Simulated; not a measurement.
# Cu(NH3)H (CuNH4): reading failed and doubtful runs

Aim: try 2 inputs for Cu(NH3)H (CuNH4) as typed, read how each ends, and find what has to change.

Program: an electronic-structure code, Gaussian basis. Level of theory: the settings change from run to run. These are calculated values, not measurements.

### 1 The molecule

The geometry comes from an earlier relaxation with r2SCAN-D4 in a triple-zeta def2 set; it is a stationary point.

6 atoms, charge 0, spin multiplicity 1.

Atoms are counted from 1 here; the program's logs count them from 0.

Bond lengths: Cu1–N2 1.966 Å, Cu1–H6 1.478 Å, N2–H3 1.017 Å, N2–H4 1.017 Å, N2–H5 1.017 Å. Angles: N2–Cu1–H6 180.0°, Cu1–N2–H3 111.4°, Cu1–N2–H4 111.4°, Cu1–N2–H5 111.4°, H3–N2–H4 107.5°, H3–N2–H5 107.5°, H4–N2–H5 107.5°.

As a file:

```
Cu   -0.0067    0.0037   -1.2493
N     0.0038   -0.0021    0.7162
H    -0.4083    0.8486    1.0917
H     0.9506   -0.0705    1.0815
H    -0.5248   -0.7878    1.0875
H    -0.0145    0.0080   -2.7276
```

### 2 Input 1

File in.yaml:

```yaml
crystal:
  periodic: [true, true, true]
  atoms:
    - {symbol: Cu, position_ang: [-0.006735, 0.003694, -1.249322]}
    - {symbol: N, position_ang: [0.003780, -0.002099, 0.716224]}
    - {symbol: H, position_ang: [-0.408295, 0.848594, 1.091745]}
    - {symbol: H, position_ang: [0.950570, -0.070457, 1.081489]}
    - {symbol: H, position_ang: [-0.524808, -0.787755, 1.087490]}
    - {symbol: H, position_ang: [-0.014512, 0.008023, -2.727616]}
basis:
  gaussian: {orbitals: 6-31G, point_charges: [{charge: 1.00, position_ang: [5.311, 0.329, -0.061]}]}
total_charge: -1
magnetization: {spin_polarized: true, initial_magnetization: 1}
hamiltonian: {xc: {name: HSE06}, dispersion: d4, pseudopotentials: {relativity: scalar}}
scf: {omitted_lower_state_checks: [starts]}
output: {forces: true}
```

The run is started by

```console
$ dft run in.yaml --threads 4 --pin off --events-out ev --progress --plain --max-ram 3916MiB
```

Log:

```text
Error: YAML parse error: error: line 2 column 3: crystal: missing field `lattice` (a structure is typed as `lattice` and `atoms`, a molecule's as `atoms` in Å alone, or read from a run's directory, `checkpoint`)
 --> <input>:2:3
  |
1 | crystal:
2 |   periodic: [true, true, true]
  |   ^ crystal: missing field `lattice` (a structure is typed as `lattice` and `atoms`, a molecule's as `atoms` in Å alone, or read from a run's directory, `checkpoint`)
3 |   atoms:
4 |     - {symbol: Cu, position_ang: [-0.006735, 0.003694, -1.249322]}
  |
```

Wall time 0.05 s (4 threads of Intel Xeon Platinum 8259CL at 2.50GHz, shared host).

**Diagnosis.** Refused before any calculation. The molecule is marked periodic without a cell. It also asks for charge -1 and multiplicity 2, another species or state than the molecule above. Cure: set periodic to false, or give a lattice, and remove the point charge, and set charge and spin to those of the species named.

### 3 Input 2

File in.yaml:

```yaml
crystal:
  periodic: [false, false, false]
  atoms:
    - {symbol: Cu, position_ang: [-0.006735, 0.003694, -1.249322]}
    - {symbol: N, position_ang: [0.003780, -0.002099, 0.716224]}
    - {symbol: H, position_ang: [-0.408295, 0.848594, 1.091745]}
    - {symbol: H, position_ang: [0.950570, -0.070457, 1.081489]}
    - {symbol: H, position_ang: [-0.524808, -0.787755, 1.087490]}
    - {symbol: H, position_ang: [-0.014512, 0.008023, -2.727616]}
basis:
  gaussian: {orbitals: STO-3G}
hamiltonian: {xc: {name: wB97X-D}}
scf: {lower_state_search: light}
```

Same command.

Log:

```text
Error: YAML parse error: error: line 12 column 19: hamiltonian.xc: no functional is named "wB97X-D"; the names, which are not case-sensitive, are SVWN5, SPW92, PBE, PBE0, PBEsol, revPBE, revPBE0, RPBE, rPW86-PBE, HSE06, wPBEh, LC-wPBE, HISS, HF, BLYP, B3LYP, B3LYP5, BHLYP, CAM-B3LYP, r2SCAN, r2SCANh, r2SCAN0, r2SCAN50, B97, wB97, wB97X, wB97X-V, B97M-V, wB97M-V, B2PLYP, B2GP-PLYP, PBE0-DH, PBE-QIDH
  --> <input>:12:19
   |
10 | basis:
11 |   gaussian: {orbitals: STO-3G}
12 | hamiltonian: {xc: {name: wB97X-D}}
   |                   ^ hamiltonian.xc: no functional is named "wB97X-D"; the names, which are not case-sensitive, are SVWN5, SPW92, PBE, PBE0, PBEsol, revPBE, revPBE0, RPBE, rPW86-PBE, HSE06, wPBEh, LC-wPBE, HISS, HF, BLYP, B3LYP, B3LYP5, BHLYP, CAM-B3LYP, r2SCAN, r2SCANh, r2SCAN0, r2SCAN50, B97, wB97, wB97X, wB97X-V, B97M-V, wB97M-V, B2PLYP, B2GP-PLYP, PBE0-DH, PBE-QIDH
13 | scf: {lower_state_search: light}
   |
```

It took 0.05 s on 4 threads of Intel Xeon Platinum 8259CL at 2.50GHz, shared host.

**Diagnosis.** The program refused the input. The method's name isn't one that the program takes here. Cure: name a functional that the program knows.

### 4 Summary

```csv
input,level,ended,cause,time
1,HSE06/6-31G,refused,the molecule is marked periodic without a cell,0.05 s
2,wB97X-D/STO-3G,refused,the method's name isn't one that the program takes here,0.05 s
```

In words: 2 refused. A refusal costs next to no computing time.
